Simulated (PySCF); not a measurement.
# B2PH5F− (SMILES BP[BH2-]F): r2SCAN/cc-pVDZ (density fitting with def2-universal-jkfit)

What is the vertical ionisation energy of B2PH5F− at r2SCAN/cc-pVDZ (density fitting with def2-universal-jkfit)? The job is set up through a Python script.

Program for the calculation: PySCF 2.14.0.

2 further runs of the same task are left out: 2 set aside as unsound or not needed.

### Step 1. The structure to begin with

B2PH5F− has 9 atoms, charge -1, and is taken as a singlet. SMILES: `BP[BH2-]F`. Geometry: relaxed at GFN2-xTB. This is one conformer, not always the lowest.

Bond lengths: B1–P2 1.809 Å, P2–B3 2.041 Å, B3–F4 1.405 Å, B1–H5 1.181 Å, B1–H6 1.181 Å, P2–H7 1.386 Å, B3–H8 1.204 Å, B3–H9 1.207 Å. Some angles: B1–P2–B3 107.6°, P2–B3–F4 109.6°, B1–P2–H7 101.5°, B3–P2–H7 104.4°, P2–B1–H5 122.3°, P2–B1–H6 119.0°, P2–B3–H8 105.6°, P2–B3–H9 106.8°, F4–B3–H8 110.5°, F4–B3–H9 109.7°.

### Step 2. The energy at r2SCAN/cc-pVDZ (density fitting with def2-universal-jkfit)

Input file input.xyz:

```xyz
9
B2FH5P
B     -0.169690     1.612660    -0.545980
P      0.923330     0.350180     0.150510
B     -0.083310    -1.424890     0.118010
F      0.719370    -2.433460     0.678060
H     -0.440190     2.603570     0.036160
H     -0.519680     1.510580    -1.669710
H      0.944830     0.710150     1.488410
H     -0.298450    -1.653510    -1.043900
H     -1.076200    -1.275280     0.788440
```

Input file run.py:

```python
# BP[BH2-]F
from pyscf import gto, dft

molecule = gto.M(
    atom='input.xyz',
    max_memory=1860,
    charge=-1,
    basis='cc-pvdz',
    verbose=3,
    spin=0,
)

mf = dft.RKS(molecule, xc='r2scan')
mf = mf.density_fit(auxbasis='def2-universal-jkfit')
mf.grids.level = 4
mf.conv_tol = 1e-10
mf.kernel()
if not mf.converged:
    mf = mf.newton().run(mf.mo_coeff, mf.mo_occ)

e_tot = mf.e_tot
print('E(%s) = %.9f' % ('R2SCAN', e_tot))
```

Command:

```console
$ OMP_NUM_THREADS=1 python run.py
```

Log:

```text
converged SCF energy = -493.869561782617
E(R2SCAN) = -493.869561783
```

Run time: 32 s. Hardware: 1 thread of Arm Neoverse V1, shared host; peak memory 0.41 GiB.

### Step 3. Doublet neutral B2PH5F

Input file input.py:

```python
from pyscf import gto, dft

molecule = gto.M(
    atom='''
B     -0.169690     1.612660    -0.545980
P      0.923330     0.350180     0.150510
B     -0.083310    -1.424890     0.118010
F      0.719370    -2.433460     0.678060
H     -0.440190     2.603570     0.036160
H     -0.519680     1.510580    -1.669710
H      0.944830     0.710150     1.488410
H     -0.298450    -1.653510    -1.043900
H     -1.076200    -1.275280     0.788440
''',
    max_memory=1860,
    basis='cc-pvdz',
    charge=0,
    verbose=3,
    spin=1,
)

myscf = dft.UKS(molecule, xc='r2scan')
myscf = myscf.density_fit(auxbasis='def2-universal-jkfit')
myscf.grids.level = 4
myscf.conv_tol = 1e-10
myscf.kernel()
if not myscf.converged:
    myscf = myscf.newton().run(myscf.mo_coeff, myscf.mo_occ)

e_tot = myscf.e_tot
print('E = %.10f Eh' % e_tot)
```

Command:

```console
$ OMP_NUM_THREADS=1 python input.py
```

Log:

```text
WARN: HOMO -0.281710491410079 >= LUMO -0.281710491410077

converged SCF energy = -493.74090420826  <S^2> = 0.7569087  2S+1 = 2.0068968
E = -493.7409042083 Eh
```

It took 70 s on 1 thread of Arm Neoverse V1, shared host; peak memory 0.48 GiB.

### Step 4. Outcome

At r2SCAN/cc-pVDZ (density fitting with def2-universal-jkfit):

```
                                                              quantity          value
                                         singlet B2PH5F−: total energy  -493.86956 Eh
                                          singlet B2PH5F−: HOMO energy       -0.71 eV
                                          singlet B2PH5F−: LUMO energy        2.86 eV
singlet B2PH5F−: HOMO–LUMO gap (to an unbound level, set by the basis)        3.57 eV
                                  doublet neutral B2PH5F: total energy  -493.74090 Eh
                                 doublet neutral B2PH5F: dipole moment         3.09 D
            doublet neutral B2PH5F: HOMO energy (highest over α and β)       -6.93 eV
             doublet neutral B2PH5F: LUMO energy (lowest over α and β)       -6.22 eV
                                          doublet neutral B2PH5F: ⟨S²⟩          0.757
                   vertical detachment energy (to the doublet neutral)       3.501 eV
```

**Reading.** Removing an electron at fixed nuclei costs 3.50 eV (338 kJ/mol). −ε(HOMO) before ionisation, 0.71 eV, is 2.79 eV below this ionisation energy. Mulliken charges (singlet B2PH5F−) run from -0.28 on F4 to +0.18 on B3. Mulliken charges (doublet neutral B2PH5F) run from -0.19 on F4 to +0.12 on P2.
